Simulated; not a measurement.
# MoIr4: from a guess to a relaxed structure, part 2 of 3

The task: take a trial cell of MoIr4 to zero force and stress.

DFT PBE, scalar-relativistic, plane waves, PAW. Earlier steps stand in the parts before.

### Step 3. A loose first relaxation

File input.yaml:

```yaml
crystal:
  lattice:
    - [4.45102093, 0.0, 0.0]
    - [0.0, 4.45102093, 0.0]
    - [0.0, 0.0, 4.45102093]
  atoms:
    - { symbol: Mo, position: [0.0, 0.0, 0.0] }
    - { symbol: Ir, position: [0.0, 0.5, 0.5] }
    - { symbol: Ir, position: [0.5, 0.0, 0.5] }
    - { symbol: Ir, position: [0.5, 0.5, 0.0] }
    - { symbol: Ir, position: [0.5, 0.5, 0.5] }
basis:
  ecutwfc: 420
kpoints:
  mp_grid: { grid: [4, 4, 4] }
hamiltonian:
  xc: pbe
scf:
  occupations: { method: gaussian, width: 0.1 }
  lower_state_search: "off"
output:
  forces: true
  stress: true
  eigenvalues: true
relax:
  adjacent_minimum: "off"
  f_tol: 0.04
  max_steps: 70
  cell: { stress_tol: 0.4 }
```

The run is started by

```sh
dft run input.yaml --threads 1 --pin off --max-ram 2560MiB --backend cpu --events-out ev --progress --plain --runs-dir out
```

Log:

```text
Warning: RAYON_NUM_THREADS=1 ignored (pool sized by the plan → 1); use --threads N
Engine: dft, aarch64-unknown-linux-gnu
Pseudopotentials: kind: paw
Pseudopotential: Mo, paw, valence charge 14, recommended cutoff 420 eV (normal), Mo.paw
Pseudopotential: Ir, paw, valence charge 17, recommended cutoff 420 eV (normal), Ir.paw
Functional definition: PBE
  parameter kappa = 0.804
  parameter beta = 0.06672455060314922
  exchange = pbe_x(kappa = kappa, mu = beta*pi^2/3)
  correlation = pbe_c(beta = beta)
Crystal: 5 atoms, lattice volume = 88.182 Å³
Basis set: ecut = 420 eV, 1743 PW (Γ), exchange–correlation on 60×60×60 points (8 copies of the dense FFT grid, shifted against one another)
Bands: 50, of which v1, the nominal top of the filled ones, is band 41 counted from 1 (40 counted from 0)
Symmetry: 48 space group operations
Space group: Pm-3m (ITA 221), of the structure as read, at distance tolerance 4.5e-5 Å
k-points: 10 of 64
Non-local potential: Mo, projectors of the file, l = 0: 3, l = 1: 2, l = 2: 2, l = 3: 1
Non-local potential: Ir, projectors of the file, l = 0: 3, l = 1: 2, l = 2: 2, l = 3: 1
PAW form: soft (Blöchl's): semilocal exchange-correlation on the pseudo side does not see the compensation charge
PAW one-centre angular grid: Mo, 590 points (default); XC on 64 Gauss nodes
PAW one-centre angular grid: Ir, 590 points (default); XC on 64 Gauss nodes
Initial density: superposition of atomic densities (neutral atoms: chi_scale 0, normalization atom), corrected by the library's trained network
Initial wavefunctions: pseudopotential atomic-orbital guess
Functional: x = pbe(κ = 0.804, μ = 0.2195149727645171), c = pbe(β = 0.06672455060314922)
SCF iter   1: F=—  HF=-52684.979213 eV  |F-HF|=—  |Δ(HF+E_count)|=         —  Δρ=2.16e-2  dr2=1.15e0  ethr=1.77e-3  ⟨swp⟩=5.5  Hψ=1719  notcnv=0
preconditioner: auto → Kerker (q_TF=auto, 2.695 Å⁻¹)  [metal: Δε(μ)=0.027 eV  Ē_g=5.586 eV  σ=0.100 eV  W_gap=0.15  n_scr=26 (ndim 8)  ℏωp=25.6 eV  f_vac=0.000  D(μ)=10.44/eV (n_scr^D=146)]
SCF iter   2: F=—  HF=-52684.940597 eV  |F-HF|=—  |Δ(HF+E_count)|=   3.86e-2  Δρ=1.05e-2  dr2=2.58e-1  ethr=1.41e-3  ⟨swp⟩=1.0  Hψ=580  notcnv=0
SCF iter   3: F=—  HF=-52684.926404 eV  |F-HF|=—  |Δ(HF+E_count)|=   1.42e-2  Δρ=2.37e-3  dr2=8.92e-3  ethr=3.15e-4  ⟨swp⟩=1.0  Hψ=482  notcnv=0
SCF iter   4: F=—  HF=-52684.925705 eV  |F-HF|=—  |Δ(HF+E_count)|=   6.99e-4  Δρ=3.37e-4  dr2=5.61e-5  ethr=1.09e-5  ⟨swp⟩=1.0  Hψ=482  notcnv=0
SCF iter   5: F=—  HF=-52684.925713 eV  |F-HF|=—  |Δ(HF+E_count)|=   8.10e-6  Δρ=7.34e-5  dr2=5.90e-6  ethr=6.84e-8  ⟨swp⟩=2.0  Hψ=694  notcnv=0
SCF iter   6: F=—  HF=-52684.925714 eV  |F-HF|=—  |Δ(HF+E_count)|=   3.96e-7  Δρ=1.66e-5  dr2=3.31e-7  ethr=7.19e-9  ⟨swp⟩=1.2  Hψ=484  notcnv=0
SCF iter   7: F=-52684.925714 eV  HF=-52684.925714 eV  |F-HF|=1.92e-9  |Δ(HF+E_count)|=   3.00e-8  Δρ=4.90e-6  dr2=2.08e-8  ethr=1.22e-10  ⟨swp⟩=8.3  Hψ=1673  notcnv=0
SCF 1 converged in 7 iterations: F = -52684.925714 eV  dr2 = 2.08e-8
relax step   1: F+E_penalty+E_count = -52684.92571384 eV  Δ(F+E_penalty+E_count) = +0.000e0 eV  max|allowed force component| = 5.263e-28 eV/Å  Δτ_max = 0.0000 Å  P = +35.413 GPa  Ω = 88.182 Å³  (7 SCF iters, dr2 threshold 1.00e-7 eV, accepted)
Crystal: 5 atoms, lattice volume = 101.717 Å³
Basis set: ecut = 420 eV, 1935 PW (Γ), exchange–correlation on 60×60×60 points (8 copies of the dense FFT grid, shifted against one another)
Initial density: handed on by an earlier stage of this run
Initial wavefunctions: those handed on with the density
SCF iter   1: F=—  HF=-52686.318938 eV  |F-HF|=—  |Δ(HF+E_count)|=         —  Δρ=3.10e-2  dr2=2.92e0  ethr=3.10e-3  ⟨swp⟩=4.7  Hψ=1478  notcnv=0
preconditioner: auto → Kerker (q_TF=auto, 2.632 Å⁻¹)  [metal: Δε(μ)=0.024 eV  Ē_g=4.626 eV  σ=0.100 eV  W_gap=0.13  n_scr=26 (ndim 8)  ℏωp=23.9 eV  f_vac=0.000  D(μ)=14.07/eV (n_scr^D=202)]
SCF iter   2: F=—  HF=-52686.262508 eV  |F-HF|=—  |Δ(HF+E_count)|=   5.64e-2  Δρ=1.43e-2  dr2=6.75e-1  ethr=3.10e-3  ⟨swp⟩=1.0  Hψ=580  notcnv=0
SCF iter   3: F=—  HF=-52686.243905 eV  |F-HF|=—  |Δ(HF+E_count)|=   1.86e-2  Δρ=3.28e-3  dr2=2.19e-2  ethr=8.24e-4  ⟨swp⟩=1.0  Hψ=487  notcnv=0
SCF iter   4: F=—  HF=-52686.243990 eV  |F-HF|=—  |Δ(HF+E_count)|=   8.52e-5  Δρ=4.85e-4  dr2=1.43e-4  ethr=2.68e-5  ⟨swp⟩=1.0  Hψ=487  notcnv=0
SCF iter   5: F=—  HF=-52686.244214 eV  |F-HF|=—  |Δ(HF+E_count)|=   2.23e-4  Δρ=1.48e-4  dr2=3.04e-5  ethr=1.74e-7  ⟨swp⟩=2.3  Hψ=704  notcnv=0
SCF iter   6: F=—  HF=-52686.244217 eV  |F-HF|=—  |Δ(HF+E_count)|=   3.57e-6  Δρ=2.79e-5  dr2=1.15e-6  ethr=3.71e-8  ⟨swp⟩=1.4  Hψ=494  notcnv=0
SCF iter   7: F=-52686.244217 eV  HF=-52686.244217 eV  |F-HF|=6.38e-8  |Δ(HF+E_count)|=   9.24e-8  Δρ=1.04e-5  dr2=1.53e-7  ethr=6.10e-10  ⟨swp⟩=8.0  Hψ=1603  notcnv=0
SCF 2 converged in 7 iterations: F = -52686.244217 eV  dr2 = 1.53e-7
relax step   2: F+E_penalty+E_count = -52686.24421712 eV  Δ(F+E_penalty+E_count) = -1.319e0 eV  max|allowed force component| = 2.156e-29 eV/Å  Δτ_max = 0.0000 Å  P = +0.379 GPa  Ω = 101.717 Å³  energy of the carried Pulay correction = -4.896e-3 eV  (7 SCF iters, dr2 threshold 5.00e-7 eV, accepted)
Basis set: ecut = 420 eV, 1935 PW (Γ), exchange–correlation on 64×64×64 points (8 copies of the dense FFT grid, shifted against one another)
Initial wavefunctions: pseudopotential atomic-orbital guess (no wavefunctions were taken with the density)
iter 1 solved again at ethr=3.88e-7 eV; its pass at ethr=3.10e-3 eV (dr2=3.18e-4 eV) is discarded
SCF iter   1: F=—  HF=-52686.246948 eV  |F-HF|=—  |Δ(HF+E_count)|=         —  Δρ=6.76e-4  dr2=1.61e-5  ethr=3.88e-7  ⟨swp⟩=3.0  Hψ=2817  notcnv=0
preconditioner: auto → Kerker (q_TF=auto, 2.632 Å⁻¹)  [metal: Δε(μ)=0.002 eV  Ē_g=4.666 eV  σ=0.100 eV  W_gap=0.01  n_scr=26 (ndim 8)  ℏωp=23.9 eV  f_vac=0.000  D(μ)=12.69/eV (n_scr^D=178)]
SCF iter   2: F=—  HF=-52686.248125 eV  |F-HF|=—  |Δ(HF+E_count)|=   1.18e-3  Δρ=3.45e-4  dr2=4.21e-6  ethr=1.97e-8  ⟨swp⟩=1.0  Hψ=500  notcnv=0
SCF iter   3: F=—  HF=-52686.248565 eV  |F-HF|=—  |Δ(HF+E_count)|=   4.40e-4  Δρ=7.42e-6  dr2=2.61e-8  ethr=5.14e-9  ⟨swp⟩=2.0  Hψ=910  notcnv=0
SCF iter   4: F=—  HF=-52686.248565 eV  |F-HF|=—  |Δ(HF+E_count)|=   5.49e-8  Δρ=2.01e-6  dr2=5.11e-9  ethr=3.18e-11  ⟨swp⟩=1.2  Hψ=502  notcnv=0
iter 5 did not close the SCF: its close was put off for the readings that it lacked (scf_convergence_deferred on its scf_iter line)
SCF iter   5: F=-52686.248565 eV  HF=-52686.248565 eV  |F-HF|=5.09e-11  |Δ(HF+E_count)|=   2.02e-9  Δρ=5.46e-7  dr2=4.47e-10  ethr=6.23e-12  ⟨swp⟩=1.0  Hψ=500  notcnv=0
SCF iter   6: F=-52686.248565 eV  HF=-52686.248565 eV  |F-HF|=0.00e0  |Δ(HF+E_count)|=  3.64e-11  Δρ=1.35e-7  dr2=3.31e-11  ethr=1.00e-12  ⟨swp⟩=2.0  Hψ=1239  notcnv=0
SCF 3 converged in 6 iterations: F = -52686.248565 eV  dr2 = 3.31e-11
relax step   3: F+E_penalty+E_count = -52686.24856533 eV  Δ(F+E_penalty+E_count) = -4.348e-3 eV  max|allowed force component| = 1.693e-29 eV/Å  Δτ_max = 0.0000 Å  P = +0.423 GPa  Ω = 101.717 Å³  stress off target by 4.23e-1 GPa  SCF on the basis re-selected at this cell (its energy is not comparable with the rows above)  (6 SCF iters)
basis re-selected at this cell: Δ(F+E_penalty+E_count) = -4.348e-3 eV, ΔP = +0.043 GPa vs the last step (what re-selecting the basis moved, of the pressure what is left beyond the Pulay correction that the steps carried, after the strain that the cell walked since its last selection, with what the two solves' SCF thresholds leave and, on support functions, any second-order correction that the steps lacked; it is no measure of the basis error at this ecutwfc). The dense FFT grid was sized anew with the basis: this SCF ran on 32×32×32 points, the steps before it on 30×30×30, so part of this shift can come from that change (see relax.cell in the input reference). This SCF's stress stands 4.23e-1 GPa from its target on what of the cell is left free (relax.cell.stress_tol is 4.00e-1 GPa) and its largest allowed force component is 1.69e-29 eV/Å (relax.f_tol is 4.00e-2 eV/Å): not within both, so this SCF does not close the relaxation
Crystal: 5 atoms, lattice volume = 101.906 Å³
iter 1 solved again at ethr=5.16e-7 eV; its pass at ethr=3.10e-3 eV (dr2=4.23e-4 eV) is discarded
SCF iter   1: F=—  HF=-52686.248908 eV  |F-HF|=—  |Δ(HF+E_count)|=         —  Δρ=3.67e-4  dr2=4.08e-4  ethr=5.16e-7  ⟨swp⟩=2.0  Hψ=1880  notcnv=0
preconditioner: auto → Kerker (q_TF=auto, 2.631 Å⁻¹)  [metal: Δε(μ)=0.004 eV  Ē_g=4.654 eV  σ=0.100 eV  W_gap=0.02  n_scr=26 (ndim 8)  ℏωp=23.8 eV  f_vac=0.000  D(μ)=12.75/eV (n_scr^D=178)]
SCF iter   2: F=—  HF=-52686.248818 eV  |F-HF|=—  |Δ(HF+E_count)|=   9.03e-5  Δρ=1.77e-4  dr2=1.02e-4  ethr=4.97e-7  ⟨swp⟩=1.0  Hψ=500  notcnv=0
SCF iter   3: F=—  HF=-52686.248815 eV  |F-HF|=—  |Δ(HF+E_count)|=   3.21e-6  Δρ=3.39e-5  dr2=1.70e-6  ethr=1.24e-7  ⟨swp⟩=1.0  Hψ=500  notcnv=0
iter 4 did not close the SCF: its close was put off for the readings that it lacked (scf_convergence_deferred on its scf_iter line)
SCF iter   4: F=-52686.248815 eV  HF=-52686.248815 eV  |F-HF|=2.78e-9  |Δ(HF+E_count)|=   6.38e-8  Δρ=4.30e-6  dr2=1.14e-8  ethr=2.07e-9  ⟨swp⟩=1.0  Hψ=500  notcnv=0
iter 5 did not close the SCF: its close was put off for the readings that it lacked (scf_convergence_deferred on its scf_iter line)
SCF iter   5: F=-52686.248815 eV  HF=-52686.248815 eV  |F-HF|=3.35e-10  |Δ(HF+E_count)|=   4.19e-9  Δρ=1.00e-6  dr2=1.39e-9  ethr=1.39e-11  ⟨swp⟩=2.1  Hψ=620  notcnv=0
SCF iter   6: F=-52686.248815 eV  HF=-52686.248815 eV  |F-HF|=7.28e-12  |Δ(HF+E_count)|=  5.82e-11  Δρ=2.98e-7  dr2=1.09e-10  ethr=1.70e-12  ⟨swp⟩=1.0  Hψ=1164  notcnv=0
SCF 4 converged in 6 iterations: F = -52686.248815 eV  dr2 = 1.09e-10
relax step   4: F+E_penalty+E_count = -52686.24881490 eV  Δ(F+E_penalty+E_count) = -2.496e-4 eV  max|allowed force component| = 1.043e-28 eV/Å  Δτ_max = 0.0000 Å  P = +0.104 GPa  Ω = 101.906 Å³  energy of the carried Pulay correction = -5.996e-5 eV  (6 SCF iters, dr2 threshold 4.47e-7 eV, accepted)
iter 1 solved again at ethr=4.01e-7 eV; its pass at ethr=3.10e-3 eV (dr2=3.29e-4 eV) is discarded
SCF iter   1: F=—  HF=-52686.249013 eV  |F-HF|=—  |Δ(HF+E_count)|=         —  Δρ=9.19e-6  dr2=1.71e-8  ethr=4.01e-7  ⟨swp⟩=3.0  Hψ=2816  notcnv=0
eigensolver tolerance schedule: the retry pair's looser diagonalisation over-reported the residual by 19178.03 of it (diagonalisation noise at an unbounded share of the residual, at the tolerance the schedule requests for it); recorded, not acted on — ethr = c·dr2/N_el stays at c = 1.0e-1
preconditioner: auto → Kerker (q_TF=auto, 2.631 Å⁻¹)  [metal: Δε(μ)=0.002 eV  Ē_g=4.655 eV  σ=0.100 eV  W_gap=0.01  n_scr=26 (ndim 8)  ℏωp=23.8 eV  f_vac=0.000  D(μ)=12.72/eV (n_scr^D=178)]
SCF iter   2: F=—  HF=-52686.248925 eV  |F-HF|=—  |Δ(HF+E_count)|=   8.76e-5  Δρ=4.56e-6  dr2=4.08e-9  ethr=2.09e-11  ⟨swp⟩=2.9  Hψ=983  notcnv=0
iter 3 did not close the SCF: its close was put off for the readings that it lacked (scf_convergence_deferred on its scf_iter line)
SCF iter   3: F=-52686.248925 eV  HF=-52686.248925 eV  |F-HF|=4.37e-11  |Δ(HF+E_count)|=  5.82e-10  Δρ=1.33e-6  dr2=4.79e-10  ethr=4.97e-12  ⟨swp⟩=3.0  Hψ=889  notcnv=0
iter 4 did not close the SCF: its close was put off for the readings that it lacked (scf_convergence_deferred on its scf_iter line)
SCF iter   4: F=-52686.248925 eV  HF=-52686.248925 eV  |F-HF|=0.00e0  |Δ(HF+E_count)|=  1.31e-10  Δρ=1.71e-7  dr2=1.21e-11  ethr=1.00e-12  ⟨swp⟩=1.0  Hψ=500  notcnv=0
iter 5 did not close the SCF: its close was put off for the readings that it lacked (scf_convergence_deferred on its scf_iter line)
SCF iter   5: F=-52686.248925 eV  HF=-52686.248925 eV  |F-HF|=7.28e-12  |Δ(HF+E_count)|=    0.00e0  Δρ=3.80e-8  dr2=2.29e-12  ethr=1.00e-12  ⟨swp⟩=1.0  Hψ=500  notcnv=0
iter 6 did not close the SCF: its close was put off for the readings that it lacked (scf_convergence_deferred on its scf_iter line)
SCF iter   6: F=-52686.248925 eV  HF=-52686.248925 eV  |F-HF|=0.00e0  |Δ(HF+E_count)|=    0.00e0  Δρ=9.47e-9  dr2=1.36e-13  ethr=1.00e-12  ⟨swp⟩=1.0  Hψ=500  notcnv=0
SCF iter   7: F=-52686.248925 eV  HF=-52686.248925 eV  |F-HF|=7.28e-12  |Δ(HF+E_count)|=  7.28e-12  Δρ=2.47e-9  dr2=7.48e-15  ethr=1.00e-12  ⟨swp⟩=1.0  Hψ=1040  notcnv=0
SCF 5 converged in 7 iterations: F = -52686.248925 eV  dr2 = 7.48e-15
relax step   5: F+E_penalty+E_count = -52686.24892525 eV  Δ(F+E_penalty+E_count) = -1.104e-4 eV  max|allowed force component| = 7.489e-29 eV/Å  Δτ_max = 0.0000 Å  P = +0.102 GPa  Ω = 101.906 Å³  stress off target by 1.02e-1 GPa  SCF on the basis re-selected at this cell (its energy is not comparable with the rows above)  (7 SCF iters)
basis re-selected at this cell: Δ(F+E_penalty+E_count) = -1.104e-4 eV, ΔP = -0.002 GPa vs the last step (what re-selecting the basis moved, of the pressure what is left beyond the Pulay correction that the steps carried, after the strain that the cell walked since its last selection, with what the two solves' SCF thresholds leave and, on support functions, any second-order correction that the steps lacked; it is no measure of the basis error at this ecutwfc). This SCF's stress stands 1.02e-1 GPa from its target on what of the cell is left free (relax.cell.stress_tol is 4.00e-1 GPa) and its largest allowed force component is 7.49e-29 eV/Å (relax.f_tol is 4.00e-2 eV/Å): within both
SCF converged after 7 iterations
Free energy (F): -52686.248925 eV
Harris-Foulkes:  -52686.248925 eV  (|F-HF|=7.28e-12)
Internal energy: -52686.185309 eV  (E = F + TS)
E sigma→0 (E₀):  -52686.217117 eV
Entropy (-TS):   -0.063616 eV (-12.723 meV/atom)
Fermi energy:    16.186827 eV
--- Per-component energies (eV) ---
  E_band       = -1063.708997
  E_kinetic    = 2921.802098
  E_local      = -8286.854109  (includes V_loc(G=0)·N_el)
  E_nonlocal   = 444.624735
  E_hartree    = 3172.859784
  E_xc         = -1243.217817
  E_vxc        = -1412.713973  (∫ρ·V_xc dr)
  E_paw        = -40098.452805  (= ΣΔE_a)
  E_vpaw       = -1076.287613  (= ΣTr[D̂ρ^β])
  E_aug_tail   = 0.000300  (compensation charges beyond the density's cutoff)
  E_ewald      = -9596.947496
  E_smearing   = -0.063616  (= −TS)
  E_closure    = 0.000000  (closes the sum)
  Σ components = -52686.248925   (vs F -52686.248925, Δ=0.00e0)
--- Forces (eV/Å), atoms counted from 1 ---
  atom   1  Mo    -0.00000000    -0.00000000    -0.00000000
  atom   2  Ir     0.00000000    -0.00000000     0.00000000
  atom   3  Ir    -0.00000000    -0.00000000     0.00000000
  atom   4  Ir    -0.00000000    -0.00000000     0.00000000
  atom   5  Ir     0.00000000     0.00000000     0.00000000
  max |Σ_I F_I| component: 1.37e-28 eV/Å
--- Stress (GPa, compression-positive) ---
        0.101525       0.000000      -0.000000
        0.000000       0.101525       0.000000
       -0.000000       0.000000       0.101525
  P = ⅓ Tr σ = 0.1015 GPa (1.015 kbar)
--- Band table (eV; the first three rows and the last of 10) ---
  k-point 0: bands = ["-77.2883", "-75.7518", "-75.7518", "-75.7434", "-45.3388", "-34.7218", "-34.7218", "-34.7218", "-32.6495", "-32.6495", "-32.6495", "-32.4422", "-32.4422", "-32.4422", "-32.4328", "-32.4328", "-32.4328", "-19.3246", "-19.3246", "-19.3246", "7.3067", "8.4778", "8.4778", "9.3444", "9.3444", "9.3444", "11.1923", "12.4848", "12.4848", "13.9431", "13.9431", "13.9431", "15.5495", "15.5495", "15.5495", "16.0194", "16.3186", "16.3186", "16.8996", "16.8996", "16.8996", "17.0180", "17.0180", "17.0180", "17.6109", "17.6109", "17.6109", "18.1232", "18.1232", "22.2698"]
  k-point 1: bands = ["-77.2866", "-75.7525", "-75.7518", "-75.7449", "-45.3388", "-34.7201", "-34.7201", "-34.5383", "-32.8620", "-32.6475", "-32.6475", "-32.4438", "-32.4438", "-32.4424", "-32.4372", "-32.4356", "-32.4356", "-19.3258", "-19.3247", "-19.3247", "7.6656", "8.4959", "9.3101", "9.3898", "9.7264", "9.7264", "11.5419", "12.5383", "12.8538", "13.8148", "14.1323", "14.1323", "14.2661", "14.2661", "14.9653", "15.5501", "15.6525", "16.1947", "16.1947", "16.3062", "16.3753", "17.0647", "17.0647", "17.0929", "17.3050", "17.5271", "17.5396", "18.9729", "18.9729", "21.5329"]
  k-point 2: bands = ["-77.2848", "-75.7534", "-75.7518", "-75.7462", "-45.3388", "-34.7185", "-34.7185", "-34.2905", "-33.1413", "-32.6455", "-32.6455", "-32.4466", "-32.4466", "-32.4425", "-32.4389", "-32.4374", "-32.4374", "-19.3270", "-19.3248", "-19.3248", "7.9047", "8.5137", "9.4371", "10.2711", "10.2711", "11.4482", "11.5870", "12.8106", "13.1256", "13.1256", "13.2080", "13.4564", "13.6871", "14.5282", "14.5282", "14.9697", "15.1121", "15.5507", "15.7019", "15.7019", "16.1859", "16.4634", "16.7320", "16.7320", "17.0809", "17.2240", "17.3872", "20.6797", "20.6797", "20.9911"]
  k-point 9: bands = ["-77.2779", "-75.7534", "-75.7534", "-75.7534", "-45.3388", "-34.2814", "-34.2814", "-34.2814", "-33.1785", "-33.1225", "-33.1225", "-32.4722", "-32.4722", "-32.4722", "-32.4215", "-32.4215", "-32.4215", "-19.3260", "-19.3260", "-19.3260", "11.1025", "11.1025", "11.1025", "11.7307", "11.7307", "11.7307", "12.2615", "12.2615", "12.3352", "12.7552", "13.4293", "13.4293", "13.4293", "13.5667", "13.5667", "13.5667", "14.6095", "14.6095", "15.6636", "15.6636", "15.6636", "15.9504", "15.9504", "15.9504", "16.9301", "16.9301", "17.4130", "17.4130", "17.4130", "18.7334"]
--- Relaxed structure (3 steps of the walk, 3 accepted, 2 SCFs on fresh bases) ---
  F+E_penalty+E_count = -52686.24892525 eV   max|allowed force component| = 7.489e-29 eV/Å   (the final SCF, on the basis selected at the relaxed cell)
  cell:  # Å, volume = 101.9059 Å³
    - [4.67089079798821, -1.542750132535192e-33, -2.0543252740130515e-33]
    - [-1.542750132535192e-33, 4.67089079798821, 0.0]
    - [-2.0543252740130515e-33, 0.0, 4.67089079798821]
  atoms:
    - { symbol: Mo, position: [1.3384666997370686e-33, -2.1923161461210674e-34, 3.461551809664616e-35] }
    - { symbol: Ir, position: [-3.5365520988743235e-33, 0.49999999999999994, 0.49999999999999994] }
    - { symbol: Ir, position: [0.49999999999999994, 6.750026028846757e-34, 0.49999999999999994] }
    - { symbol: Ir, position: [0.49999999999999994, 0.49999999999999994, -2.538471327087596e-34] }
    - { symbol: Ir, position: [0.49999999999999994, 0.49999999999999994, 0.49999999999999994] }
```

It took 10 s on 1 thread of Arm Neoverse V2, shared host; peak memory 0.38 GiB.

Step by step:

| step | energy from step 1 (eV/cell) | largest force component (eV/Å) | pressure (GPa) | volume (Å³) |
| --- | --- | --- | --- | --- |
| 1 | 0.0000 | 0.0000 | 35.41 | 88.18 |
| 2 | -1.3185 | 0.0000 | 0.38 | 101.72 |
| 3 | -1.3229 | 0.0000 | 0.42 | 101.72 |
| 4 | -1.3231 | 0.0000 | 0.10 | 101.91 |
| 5 | -1.3232 | 0.0000 | 0.10 | 101.91 |

Step 1 is the start. Steps 3, 5 each repeat the geometry before them on a plane-wave basis chosen anew, so the energy can jump there without any move.

|  | before | after | change |
| --- | --- | --- | --- |
| a (Å) | 4.451 | 4.671 | +4.9 % |
| b (Å) | 4.451 | 4.671 | +4.9 % |
| c (Å) | 4.451 | 4.671 | +4.9 % |
| volume (Å³/atom) | 17.64 | 20.38 | +15.6 % |
| shortest distance (Å) | 2.226 | 2.335 | +4.9 % |
| space group (0.01 Å) | Pm-3m | Pm-3m | same |

Forces and stress were held to the start's 48 operations: a distortion of lower symmetry was not tested.

### Step 4. Spin check on a coarse mesh

File input.yaml:

```yaml
crystal:
  lattice:
    - [4.670890798, 0.0, 0.0]
    - [0.0, 4.670890798, 0.0]
    - [0.0, 0.0, 4.670890798]
  atoms:
    - { symbol: Mo, position: [0.0, 0.0, 0.0], spin: 1.0 }
    - { symbol: Ir, position: [0.0, 0.5, 0.5], spin: 1.0 }
    - { symbol: Ir, position: [0.5, 0.0, 0.5], spin: 1.0 }
    - { symbol: Ir, position: [0.5, 0.5, 0.0], spin: 1.0 }
    - { symbol: Ir, position: [0.5, 0.5, 0.5], spin: 1.0 }
basis:
  ecutwfc: 420
kpoints:
  mp_grid: { grid: [4, 4, 4] }
hamiltonian:
  xc: pbe
scf:
  occupations: { method: gaussian, width: 0.1 }
  lower_state_search: "off"
output:
  forces: true
  stress: true
  eigenvalues: true
  populations: true
magnetization:
  spin_polarized: true
```

The run is started by

```sh
dft run input.yaml --threads 1 --pin off --max-ram 2560MiB --backend cpu --events-out ev --progress --plain --runs-dir out
```

Log, shortened:

```text
[...]
SCF converged after 25 iterations
Magnetization: 2.7799 μB (42.3899 up, 39.6101 down)
Absolute magnetization: 3.8205 μB (∫|ρ↑−ρ↓|, with the PAW one-centre terms)
Spin contamination: 0.6708 ħ² per cell (⟨S²⟩ above its minimum at these occupations)
[...]
        0.000000       3.819047      -0.000000
        0.000000      -0.000000       3.819047
  P = ⅓ Tr σ = 3.8190 GPa (38.190 kbar)
--- Band table (eV; the first three rows and the last of 20) ---
[...]
--- Löwdin populations: 5 sites ---
  site symbol       q [e]    m [muB]
     0     Mo     13.7533     3.3175
     1     Ir     16.9557    -0.1973
     2     Ir     16.9557    -0.1973
     3     Ir     16.9557    -0.1973
     4     Ir     16.7400     0.0013
  spilling = 0.007801 (of n_electrons = 82.000000)
```

Wall time 11 s (1 thread of Arm Neoverse V2, shared host); peak memory 0.41 GiB.

By site:

```csv
atom,moment in the atom's sphere (μB),Löwdin electrons
Mo1,2.88,13.75
Ir2,-0.13,16.96
Ir3,-0.13,16.96
Ir4,-0.13,16.96
Ir5,0.03,16.74
```

The Löwdin counts miss 0.64 of the 82 electrons, which the atomic orbitals do not span, so they are no charges.

The same cell is solved with trial moments on Ir and Mo. The largest site moment that stays is 2.88 μB and the cell's total 2.78 μB. The workflow keeps spin only above 0.25 μB on a site, so spin is kept from here on.

(Continued in part 3 of 3.)
